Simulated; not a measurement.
# TiAl2Te2P2: the cost of one run

Program: an electronic-structure code. Level of theory: DFT PBE+D3(BJ), scalar-relativistic, plane waves, PAW. These are calculated values, not measurements.

### 1 The system as given

The structure is trigonal, space group P-3m1 (No. 164). The conventional cell has a = 4.047 Å, b = 4.047 Å, c = 12.825 Å, α = 90.00°, β = 90.00°, γ = 120.00°. Ti (site symmetry -3m) is surrounded by 6 Te at 2.80 Å. Al (site symmetry 3m) has 4 P at 2.43 to 2.51 Å in its first shell of neighbours. Te (site symmetry 3m) is surrounded by 3 Ti at 2.80 Å. Around P (site symmetry 3m) lie 4 Al at 2.43 to 2.51 Å.

Coordinates:

```cif
data_structure
_symmetry_space_group_name_H-M 'P 1'
_symmetry_Int_Tables_number 1
_cell_length_a 4.0470
_cell_length_b 4.0470
_cell_length_c 12.8246
_cell_angle_alpha 90.000
_cell_angle_beta 90.000
_cell_angle_gamma 120.000
_cell_volume 181.91
loop_
_atom_site_label
_atom_site_type_symbol
_atom_site_fract_x
_atom_site_fract_y
_atom_site_fract_z
_atom_site_occupancy
Ti1 Ti 0.00000 0.00000 0.50000 1
Al1 Al 0.33333 0.66667 0.92823 1
Al2 Al 0.66667 0.33333 0.07177 1
Te1 Te 0.33333 0.66667 0.37973 1
Te2 Te 0.66667 0.33333 0.62027 1
P1 P 0.33333 0.66667 0.12358 1
P2 P 0.66667 0.33333 0.87642 1
```

A structure generator made this guess: two kinds of sheet stacked in turn (P-3m1, No. 164). Lengths come from tabulated atomic sizes and are only a guess.

### 2 Probe: one point on a coarse mesh

input.yaml reads:

```yaml
crystal:
  lattice:
    - [4.04702925, 0.0, 0.0]
    - [-2.02351463, 3.50483014, 0.0]
    - [0.0, 0.0, 12.82455364]
  atoms:
    - { symbol: Ti, position: [0.0, 0.0, 0.5] }
    - { symbol: Al, position: [0.33333333, 0.66666667, 0.92823339] }
    - { symbol: Al, position: [0.66666667, 0.33333333, 0.07176661] }
    - { symbol: Te, position: [0.33333333, 0.66666667, 0.3797252] }
    - { symbol: Te, position: [0.66666667, 0.33333333, 0.6202748] }
    - { symbol: P, position: [0.33333333, 0.66666667, 0.12357594] }
    - { symbol: P, position: [0.66666667, 0.33333333, 0.87642406] }
basis:
  ecutwfc: 420
kpoints:
  mp_grid: { grid: [6, 6, 2] }
hamiltonian:
  xc: pbe
  dispersion: d3bj
scf:
  occupations: { method: gaussian, width: 0.1 }
  lower_state_search: "off"
output:
  forces: true
  stress: true
  eigenvalues: true
```

The run is started by

```bash
$ dft run input.yaml --threads 1 --pin off --max-ram 2560MiB --backend cpu --events-out ev --progress --plain --runs-dir out
```

What time and memory should one allow on 1 thread of Intel Xeon at 2.50GHz (Skylake/Cascade Lake), shared host?

About 13 s, with a peak of 0.48 GiB.
